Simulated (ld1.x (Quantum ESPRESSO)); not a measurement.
**A PAW potential for Ni, from input to tests**

Do these settings give a usable potential? It is generated, then checked for transferability, scattering, ghosts and hardness.

Method: ld1.x (Quantum ESPRESSO) 7.5, LDA (PW92), scalar-relativistic.

### Step 1. The design

The settings as typed:

```json
{"element": "nickel (Ni, Z = 28)", "type": "PAW", "frozen core": "[Ne]", "valence charge": "18", "reference configuration": "3s2 3p6 3d8 4s2 4p0", "partial waves": "3s (bound): rcut 1.20, rcutus 1.35 bohr; 4s (bound): rcut 1.20, rcutus 1.35 bohr; 3p (bound): rcut 1.20, rcutus 1.55 bohr; 4p (bound, empty): rcut 1.20, rcutus 1.55 bohr; 3d (bound): rcut 0.70, rcutus 0.80 bohr; 3d channel at 1.2 Ry: rcut 0.70, rcutus 0.80 bohr", "local potential": "all-electron potential smoothed inside 1.40 bohr (lloc = -1)", "core correction": "Bessel-smoothed model core inside 0.50 bohr", "augmentation charge": "GAUSS, radius 0.55 bohr"}
```

The outer shells as boxes (Hund's rule for the drawing; the calculation is spin-unpolarised):

```
[Ne] core
3s [↑↓]
3p [↑↓][↑↓][↑↓]
3d [↑↓][↑↓][↑↓][↑ ][↑ ]
4s [↑↓]
4p [  ][  ][  ]
```

An earlier all-electron run gives the scale for the radii.

All-electron outer shells of the reference configuration (LDA (PW92), scalar-relativistic, ld1.x):

| shell | level (eV) | outermost node (bohr) | outermost maximum (bohr) |
| --- | --- | --- | --- |
| 2s | -979.83 | 0.07 | 0.21 |
| 2p | -844.15 | – | 0.16 |
| 3s | -110.50 | 0.30 | 0.64 |
| 3p | -71.26 | 0.27 | 0.65 |
| 3d | -9.14 | – | 0.63 |
| 4s | -5.86 | 0.92 | 2.21 |
| 4p | -1.34 | 1.00 | 3.14 |

### Step 2. Generation

Ni.in

```
 &input
   title='Ni', zed=28., rel=1, dft='PW', iswitch=3,
   config='[Ar] 3d8 4s2 4p0',
   nld=3, rlderiv=1.70, eminld=-10.0, emaxld=5.0, deld=0.04
 /
 &inputp
   pseudotype=3, lpaw=.true., tm=.true., lloc=-1, rcloc=1.40,
   nlcc=.true., new_core_ps=.true., rcore=0.50,
   which_augfun='GAUSS', rmatch_augfun=0.55,
   file_pseudopw='Ni.UPF', file_wfcaegen='ae.wfc', file_wfcncgen='nc.wfc', file_beta='beta', file_chi='chi', file_wfcusgen='us.wfc'
 /
6
3S  1  0   2.00   0.00  1.20  1.35  0.0
4S  2  0   2.00   0.00  1.20  1.35  0.0
3P  2  1   6.00   0.00  1.20  1.55  0.0
4P  3  1   0.00   0.00  1.20  1.55  0.0
3D  3  2   8.00   0.00  0.70  0.80  0.0
3D  3  2   0.00   1.20  0.70  0.80  0.0
 &test
   configts(1)='3s2 3p6 3d8 4s2 4p0'
 /
```

The run is started by

```
$ ld1.x < Ni.in > Ni.out
```

What the program wrote to Ni.out (without the banner and most projector matrices):

```text
     Program LD1 v.7.5
     --------------------------- All-electron run ----------------------------

     Ni
     scalar relativistic calculation

     atomic number is 28.00
     dft =PW   lsd =0 sic =0 latt =0  beta=0.20 tr2=1.0E-14
     Exchange-correlation= PW
                           (   1   4   0   0   0   0   0)
     mesh =1195 r(mesh) =  98.77016 a.u. xmin = -7.00 dx = 0.01250
     1 Ry =  13.60569312 eV, c = 137.03599908

     n l     nl                  e(Ry)          e(Ha)          e(eV)
     1 0     1S 1( 2.00)      -602.3299      -301.1649     -8195.1153
     2 0     2S 1( 2.00)       -72.0161       -36.0081      -979.8293
     2 1     2P 1( 6.00)       -62.0442       -31.0221      -844.1544
     3 0     3S 1( 2.00)        -8.1217        -4.0608      -110.5009
     3 1     3P 1( 6.00)        -5.2375        -2.6187       -71.2598
     3 2     3D 1( 8.00)        -0.6718        -0.3359        -9.1403
     4 0     4S 1( 2.00)        -0.4307        -0.2153        -5.8596
     4 1     4P 1( 0.00)        -0.0983        -0.0492        -1.3374

     final scf error:  6.5E-15 reached in  34 iterations

     Etot =   -3036.119779 Ry,   -1518.059890 Ha,  -41308.514003 eV

     Ekin =    3076.951429 Ry,    1538.475714 Ha,   41864.056897 eV
     Encl =   -7292.255387 Ry,   -3646.127694 Ha,  -99216.188971 eV
     Eh   =    1300.594402 Ry,     650.297201 Ha,   17695.488315 eV
     Exc  =    -121.410223 Ry,     -60.705112 Ha,   -1651.870243 eV

     normalization and overlap integrals

     s(1S/1S) =  1.000000  <r> =   0.0542  <r2> =    0.0039  r(max) =   0.0353
     s(2S/2S) =  1.000000  <r> =   0.2454  <r2> =    0.0711  r(max) =   0.2055
     s(2P/2P) =  1.000000  <r> =   0.2155  <r2> =    0.0570  r(max) =   0.1641
     s(3S/3S) =  1.000000  <r> =   0.7415  <r2> =    0.6357  r(max) =   0.6410
     s(3P/3P) =  1.000000  <r> =   0.7794  <r2> =    0.7184  r(max) =   0.6491
     s(3D/3D) =  1.000000  <r> =   1.0110  <r2> =    1.3883  r(max) =   0.6252
     s(4S/4S) =  1.000000  <r> =   2.7829  <r2> =    9.0566  r(max) =   2.2096
     s(4P/4P) =  1.000000  <r> =   4.2187  <r2> =   21.6092  r(max) =   3.1355

     ------------------------ End of All-electron run ------------------------

     --------------------- Generating PAW atomic setup --------------------

      Generating local potential from pseudized AE potential:
      Matching radius rcloc =   1.4000

      Local pseudo, rcloc= 1.409 Estimated cut-off energy=    12.50 Ry

      Computing core charge for nlcc:

       r > 0.51 : true rho core
      Core charge pseudized with two Bessel functions
      Integrated core pseudo-charge :   3.26
      Wfc-us  3S rcutus= 1.340  Estimated cut-off energy=    30.73 Ry
      Wfc-us  4S rcutus= 1.340  Estimated cut-off energy=    63.35 Ry
      Wfc-us  3P rcutus= 1.557  Estimated cut-off energy=    35.75 Ry
      Wfc-us  4P rcutus= 1.557  Estimated cut-off energy=    67.89 Ry
      Wfc-us  3D rcutus= 0.793  Estimated cut-off energy=   178.98 Ry
      Wfc-us  3D rcutus= 0.793  Estimated cut-off energy=   185.01 Ry

     Required augmentation: GAUSS   radius:    0.550000
     Message from routine us2paw:
     GAUSS augmentation functions are ususally harder than BESSEL; use BESSEL instead unless you have discontinuity in local potential

     Estimated PAW energy = -423.628666 Ryd

     The PAW screened D coefficients
    -0.82704     1.56985     0.00000     0.00000     0.00000     0.00000
     1.56985     0.42225     0.00000     0.00000     0.00000     0.00000
     0.00000     0.00000    -4.58011    -0.19119     0.00000     0.00000
     0.00000     0.00000    -0.19119    -0.73563     0.00000     0.00000
     0.00000     0.00000     0.00000     0.00000    -6.58479    -4.96200
     0.00000     0.00000     0.00000     0.00000    -4.96200    -3.74718

     The PAW descreened D coefficients (US)
     0.08661    -3.46114     0.00000     0.00000     0.00000     0.00000
    -3.46114    -3.03648     0.00000     0.00000     0.00000     0.00000
     0.00000     0.00000    12.37508    -3.23737     0.00000     0.00000
     0.00000     0.00000    -3.23737    -4.10292     0.00000     0.00000
     0.00000     0.00000     0.00000     0.00000    -3.67377    -2.61420
     0.00000     0.00000     0.00000     0.00000    -2.61420    -1.84990

     ------------------- End of pseudopotential generation -------------------

     [... the all-electron block is printed once more ...]


     Computing logarithmic derivative in   1.71012
     Computing logarithmic derivative in   1.71012
     Computing the partial wave expansion
     R is outside the sphere for l=    0 j= 0.00
     R is outside the sphere for l=    0 j= 0.00
     R is outside the sphere for l=    1 j= 0.00
     R is outside the sphere for l=    1 j= 0.00
     R is outside the sphere for l=    2 j= 0.00
     R is outside the sphere for l=    2 j= 0.00

     ---------------------- Testing the pseudopotential ----------------------

     Ni
     scalar relativistic calculation

     atomic number is 28.00   valence charge is 18.00
     dft = SLA  PW   NOGX NOGC   lsd =0 sic =0 latt =0  beta=0.20 tr2=1.0E-14
     mesh =1195 r(mesh) =  98.77016 xmin = -7.00 dx = 0.01250

     n l     nl             e AE (Ry)        e PS (Ry)    De AE-PS (Ry)
     1 0     3S   1( 2.00)       -8.12167       -8.12154       -0.00013
     2 1     3P   1( 6.00)       -5.23750       -5.23729       -0.00021
     3 2     3D   1( 8.00)       -0.67180       -0.67170       -0.00010
     2 0     4S   1( 2.00)       -0.43067       -0.43067       -0.00000
     3 1     4P   1( 0.00)       -0.09830       -0.09831        0.00001

     eps = 1.4E-15  iter = 16

     Etot =   -3036.119779 Ry,   -1518.059890 Ha,  -41308.514003 eV
     Etotps =  -423.628671 Ry,    -211.814336 Ha,   -5763.761700 eV

     Ekin =     381.464484 Ry,     190.732242 Ha,    5190.088705 eV
     Encl =    -980.096214 Ry,    -490.048107 Ha,  -13334.888325 eV
     Ehrt =     296.413657 Ry,     148.206828 Ha,    4032.913251 eV
     Ecxc =    -121.410597 Ry,     -60.705299 Ha,   -1651.875331 eV
     (Ecc =     -11.125158 Ry,      -5.562579 Ha,    -151.365482 eV)

     ---------------------- End of pseudopotential test ----------------------
```

Run time: 3.2 s. Hardware: 1 thread of Intel Xeon Platinum 8488C, shared host. This counts the later configuration tests of the new file too.

All-electron and pseudo partial waves u(r) = r·R(r), from the program's wave files:

| r (bohr) | 3s AE | 3s PS | 4p AE | 4p PS |
| --- | --- | --- | --- | --- |
| 0.078 | -0.0965 | 0.2562 | -0.0809 | 0.0218 |
| 0.155 | -0.6832 | 0.4970 | -0.0961 | 0.0826 |
| 0.232 | -0.4795 | 0.7149 | -0.0351 | 0.1726 |
| 0.310 | 0.0718 | 0.9027 | 0.0467 | 0.2790 |
| 0.388 | 0.6123 | 1.0500 | 0.1147 | 0.3835 |
| 0.465 | 0.9964 | 1.1512 | 0.1565 | 0.4689 |
| 0.542 | 1.2135 | 1.2073 | 0.1730 | 0.5237 |
| 0.620 | 1.2935 | 1.2197 | 0.1684 | 0.5403 |
| 0.698 | 1.2748 | 1.1916 | 0.1482 | 0.5159 |
| 0.775 | 1.1964 | 1.1306 | 0.1177 | 0.4559 |
| 0.852 | 1.0860 | 1.0444 | 0.0808 | 0.3689 |
| 0.930 | 0.9610 | 0.9402 | 0.0398 | 0.2650 |
| 1.008 | 0.8353 | 0.8277 | -0.0026 | 0.1574 |
| 1.085 | 0.7177 | 0.7163 | -0.0444 | 0.0578 |
| 1.162 | 0.6104 | 0.6107 | -0.0852 | -0.0283 |
| 1.240 | 0.5138 | 0.5140 | -0.1249 | -0.0990 |
| 1.318 | 0.4295 | 0.4296 | -0.1626 | -0.1538 |
| 1.395 | 0.3580 | 0.3580 | -0.1975 | -0.1957 |
| 1.472 | 0.2972 | 0.2972 | -0.2302 | -0.2300 |
| 1.550 | 0.2451 | 0.2451 | -0.2608 | -0.2608 |
| 1.628 | 0.2016 | 0.2016 | -0.2890 | -0.2890 |
| 1.705 | 0.1657 | 0.1657 | -0.3147 | -0.3147 |
| 1.782 | 0.1359 | 0.1359 | -0.3381 | -0.3381 |
| 1.860 | 0.1110 | 0.1110 | -0.3598 | -0.3598 |
| 1.938 | 0.0905 | 0.0905 | -0.3794 | -0.3794 |
| 2.015 | 0.0739 | 0.0739 | -0.3969 | -0.3969 |

### Step 3. Testing the new file in other configurations

Ni.test.in

```
 &input
   title='Ni', zed=28., rel=1, dft='PW', iswitch=2,
   config='[Ar] 3d8 4s2 4p0'
 /
 &test
   file_pseudo='Ni.UPF', nconf=10,
   configts(1)='3s2 3p6 3d8 4s2 4p0',
   configts(2)='3s2 3p6 3d8 4s1 4p0',
   configts(3)='3s2 3p6 3d8 4s0 4p0',
   configts(4)='3s2 3p6 3d7 4s0 4p0',
   configts(5)='3s2 3p6 3d7 4s2 4p0',
   configts(6)='3s2 3p6 3d8 4s0 4p2',
   configts(7)='3s2 3p6 3d8 4s0 4p1',
   configts(8)='3s2 3p6 3d7 4s2 4p1',
   configts(9)='3s2 3p6 3d8 4s2 4p0', lsdts(9)=1,
   configts(10)='3s2 3p6 3d8 4s1 4p0', lsdts(10)=1
 /
```

The run is started by

```
$ ld1.x < Ni.test.in > Ni.test.out
```

Ni.test.out, the pseudopotential blocks:

```text
     ---------------------- Testing the pseudopotential ----------------------

     Ni
     scalar relativistic calculation

     atomic number is 28.00   valence charge is 18.00
     dft =SLA  PW   NOGX NOGC   lsd =0 sic =0 latt =0  beta=0.20 tr2=1.0E-14
     mesh =1195 r(mesh) =  98.77016 xmin = -7.00 dx = 0.01250

     n l     nl             e AE (Ry)        e PS (Ry)    De AE-PS (Ry)
     1 0     3S   1( 2.00)       -8.12167       -8.12154       -0.00013
     2 1     3P   1( 6.00)       -5.23750       -5.23729       -0.00021
     3 2     3D   1( 8.00)       -0.67180       -0.67170       -0.00010
     2 0     4S   1( 2.00)       -0.43067       -0.43067       -0.00000
     3 1     4P   1( 0.00)       -0.09830       -0.09831        0.00001

     eps = 2.7E-15  iter = 19

     Etot =   -3036.119779 Ry,   -1518.059890 Ha,  -41308.514002 eV
     Etotps =  -423.628673 Ry,    -211.814337 Ha,   -5763.761729 eV

     Ekin =     381.464493 Ry,     190.732247 Ha,    5190.088832 eV
     Encl =    -980.096237 Ry,    -490.048119 Ha,  -13334.888633 eV
     Ehrt =     296.413670 Ry,     148.206835 Ha,    4032.913428 eV
     Ecxc =    -121.410599 Ry,     -60.705300 Ha,   -1651.875356 eV
     (Ecc =     -11.125158 Ry,      -5.562579 Ha,    -151.365482 eV)

     ---------------------- End of pseudopotential test ----------------------
```

9 tests gave no usable energy difference (3s2 3p6 3d8 4s1 4p0; 3s2 3p6 3d8 4s0 4p0; 3s2 3p6 3d7 4s0 4p0; 3s2 3p6 3d7 4s2 4p0; others); the test run stopped with "negative rho".

### Step 4. Scattering by logarithmic derivatives

Taken from the files of the generation run. The phase is arctan(r·u′/u) with u = r·R, unwrapped, with energies in Ry. A pole is an energy at which the radial function vanishes at the test radius. The pseudo phase is shifted by a multiple of π to meet the all-electron one at the reference energy. Levels narrower than the energy grid can be missing from the poles. Left out: s, where the overlap operator is not positive , so their phases aren't trusted. The last column is the largest difference on the grid between −1 and +1 Ry.

| channel | radius (bohr) | reference (Ry) | poles AE | poles PS | window around the reference with phases within 0.05 rad (Ry) | largest difference near zero (rad) |
| --- | --- | --- | --- | --- | --- | --- |
| p | 1.71 | -0.10 | -4.99 | -4.99 | below 1.9 | 0.003 |
| d | 1.71 | -0.67 | -0.06 | -0.06 | the whole range | 0.000 |

Phases (rad) along the scan:

| E (Ry) | p AE | p PS | d AE | d PS |
| --- | --- | --- | --- | --- |
| -10.00 | 1.367 | 1.365 | 1.388 | 1.388 |
| -9.52 | 1.360 | 1.357 | 1.383 | 1.383 |
| -9.04 | 1.351 | 1.349 | 1.379 | 1.379 |
| -8.56 | 1.342 | 1.339 | 1.373 | 1.373 |
| -8.08 | 1.330 | 1.327 | 1.367 | 1.367 |
| -7.60 | 1.315 | 1.312 | 1.361 | 1.361 |
| -7.12 | 1.294 | 1.291 | 1.354 | 1.354 |
| -6.64 | 1.260 | 1.258 | 1.346 | 1.346 |
| -6.16 | 1.193 | 1.189 | 1.338 | 1.338 |
| -5.68 | 0.913 | 0.907 | 1.328 | 1.328 |
| -5.20 | -1.368 | -1.367 | 1.316 | 1.316 |
| -4.72 | -1.670 | -1.671 | 1.302 | 1.302 |
| -4.24 | -1.745 | -1.746 | 1.286 | 1.286 |
| -3.76 | -1.785 | -1.787 | 1.266 | 1.266 |
| -3.28 | -1.816 | -1.818 | 1.240 | 1.240 |
| -2.80 | -1.844 | -1.846 | 1.203 | 1.203 |
| -2.32 | -1.873 | -1.875 | 1.147 | 1.147 |
| -1.84 | -1.905 | -1.906 | 1.046 | 1.046 |
| -1.36 | -1.942 | -1.943 | 0.784 | 0.784 |
| -0.88 | -1.987 | -1.987 | -0.349 | -0.349 |
| -0.40 | -2.044 | -2.044 | -1.374 | -1.374 |
| 0.08 | -2.121 | -2.121 | -1.618 | -1.618 |
| 0.56 | -2.228 | -2.229 | -1.728 | -1.728 |
| 1.04 | -2.385 | -2.391 | -1.802 | -1.802 |
| 1.52 | -2.627 | -2.647 | -1.867 | -1.867 |
| 2.00 | -2.986 | -3.039 | -1.935 | -1.935 |
| 2.48 | -3.424 | -3.514 | -2.016 | -2.016 |
| 2.96 | -3.807 | -3.907 | -2.124 | -2.124 |
| 3.44 | -4.072 | -4.165 | -2.281 | -2.281 |
| 3.92 | -4.244 | -4.329 | -2.527 | -2.527 |
| 4.40 | -4.359 | -4.439 | -2.916 | -2.916 |
| 4.88 | -4.440 | -4.518 | -3.412 | -3.411 |

### Step 5. Plane-wave convergence, by spherical Bessel functions

A separate test, outside the generator: the pseudo-atom's Hamiltonian at the reference potential is diagonalised in spherical Bessel functions j_l(qr) that vanish at 20 bohr, with q² up to the cutoff.

No cutoffs are read. The overlap operator is not positive in s (lowest eigenvalue -12.463), so the test is not defined there. The ghost test is not conclusive.

### Step 6. What came out

```
                                                quantity                        value
                                                 cutoffs               not determined
                                            bound ghosts               not determined
                                     configuration tests  no usable energy difference
largest phase difference near zero energy, channels read                    0.003 rad
         lowest eigenvalue of the overlap (Bessel basis)                  -12.463 (s)
```

What this shows: The overlap operator is not positive definite in s, so a plane-wave run would break down once the basis is large enough. The test run broke off, so later configurations gave nothing; no test gave an energy difference. No cutoffs are read. Ghosts could not be judged. Near zero energy the phases of the channels with partial waves that could be evaluated agree within 0.003 rad. These are tests on the free atom; a crystal test is still owed.
